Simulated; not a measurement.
# CH4Ga (doublet): trial inputs and their diagnosis at a displaced geometry (v1)

4 inputs are run for CH4Ga (doublet) as typed; the log has to tell whether the result can be used and what must change.

The runs use an electronic-structure code, Gaussian basis; the settings change from run to run.

20 further runs of the same task are left out: 1 for a known fault of the program, 10 that didn't finish, 9 set aside as unsound or not needed. Runs told in other sessions of the task aren't counted.

### Step 1. What is computed

The geometry is a PBE0/def2-TZVP stationary point (not a proven minimum) with its atoms shifted at random (size 0.040 Å). No spin-orbit coupling is included. The filled d shell of Ga may be among the frozen orbitals whatever the setting's name suggests.

6 atoms, charge 0, spin multiplicity 2.

Atoms are counted from 1 here; the program's logs count them from 0.

Bond lengths: C1–Ga2 1.948 Å, C1–H3 1.097 Å, C1–H4 1.093 Å, Ga2–H5 1.614 Å, Ga2–H6 1.582 Å. Angles: Ga2–C1–H3 120.2°, Ga2–C1–H4 121.2°, H3–C1–H4 118.7°, C1–Ga2–H5 120.5°, C1–Ga2–H6 120.6°, H5–Ga2–H6 118.6°.

### Step 2. Try 1

in.yaml reads:

```yaml
crystal:
  periodic: [false, false, false]
  atoms:
    - {symbol: C, position_ang: [0.002333, 0.013081, 1.635403]}
    - {symbol: Ga, position_ang: [0.001500, -0.003061, -0.312602]}
    - {symbol: H, position_ang: [0.049464, 0.965058, 2.178752]}
    - {symbol: H, position_ang: [-0.053313, -0.915375, 2.208554]}
    - {symbol: H, position_ang: [-0.095698, 1.377277, -1.144123]}
    - {symbol: H, position_ang: [-0.031987, -1.371068, -1.106939]}
basis:
  gaussian: {orbitals: 6-31G}
magnetization: {spin_polarized: true, initial_magnetization: 1}
correlation: {method: mp2, electrons: valence}
scf: {max_iter: 3}
```

On the command line:

```console
> dft run in.yaml --threads 1 --pin off --events-out ev --progress --plain --max-ram 2393MiB
```

Output:

```text
Error: invalid value for `basis.gaussian`: such a run doesn't read scf.max_iter; remove what it names
```

Wall time 0.03 s (1 thread of Arm Neoverse V1, shared host).

What is wrong: The run was refused. The input holds a key that the program doesn't read here. To mend it, remove it or spell it as the reference does.

### Step 3. Try 2

in.yaml reads:

```yaml
crystal:
  periodic: [false, false, false]
  atoms:
    - {symbol: C, position_ang: [0.002333, 0.013081, 1.635403]}
    - {symbol: Ga, position_ang: [0.001500, -0.003061, -0.312602]}
    - {symbol: H, position_ang: [0.049464, 0.965058, 2.178752]}
    - {symbol: H, position_ang: [-0.053313, -0.915375, 2.208554]}
    - {symbol: H, position_ang: [-0.095698, 1.377277, -1.144123]}
    - {symbol: H, position_ang: [-0.031987, -1.371068, -1.106939]}
basis:
  gaussian: {orbitals: cc-pVDZ}
magnetization: {spin_polarized: false, initial_magnetization: 1}
hamiltonian: {pseudopotentials: {relativity: none}}
correlation: {method: CCSDT(Q), electrons: valence}
accuracy: high
```

The command is unchanged.

Output:

```text
Error: YAML parse error: error: line 14 column 23: unknown variant `CCSDT(Q)`, expected one of mp2, rpa, ccsd, ccsd_t, bccd, bccd_t, ccsdt, ccsdt_q, ccsdt_q_b, ccsdtq, fci, sc_nevpt2, fic_nevpt4_sd, fic_mrcisd_q, fic_mrcisd_q_relaxed
  --> <input>:14:23
   |
12 | magnetization: {spin_polarized: false, initial_magnetization: 1}
13 | hamiltonian: {pseudopotentials: {relativity: none}}
14 | correlation: {method: CCSDT(Q), electrons: valence}
   |                       ^ unknown variant `CCSDT(Q)`, expected one of mp2, rpa, ccsd, ccsd_t, bccd, bccd_t, ccsdt, ccsdt_q, ccsdt_q_b, ccsdtq, fci, sc_nevpt2, fic_nevpt4_sd, fic_mrcisd_q, fic_mrcisd_q_relaxed
15 | accuracy: high
   |
```

Run time: 0.03 s. Hardware: 1 thread of Arm Neoverse V1, shared host.

What is wrong: The run was refused. The method's name isn't one that the program knows. To mend it, name one from the list in the message.

### Step 4. Try 3

in.yaml reads:

```yaml
crystal:
  periodic: [false, false, false]
  atoms:
    - {symbol: C, position_ang: [0.002333, 0.013081, 1.635403]}
    - {symbol: Ga, position_ang: [0.001500, -0.003061, -0.312602]}
    - {symbol: H, position_ang: [0.049464, 0.965058, 2.178752]}
    - {symbol: H, position_ang: [-0.053313, -0.915375, 2.208554]}
    - {symbol: H, position_ang: [-0.095698, 1.377277, -1.144123]}
    - {symbol: H, position_ang: [-0.031987, -1.371068, -1.106939]}
basis:
  gaussian: {orbitals: cc-pVDZ}
magnetization: {spin_polarized: false, initial_magnetization: 1}
hamiltonian: {pseudopotentials: {relativity: none}}
correlation: {method: fic_mrcisd_q, electrons: outside_noble_gas}
output: {forces: true}
```

Launched as before.

Output:

```text
Error: this correlation method needs an active space: name one as the reference
```

It took 0.03 s on 1 thread of Arm Neoverse V1, shared host.

**Diagnosis.** The run was refused. This method needs an active space and has none. To mend it, add an active_space block.

(Part 1 of 2 ends here.)
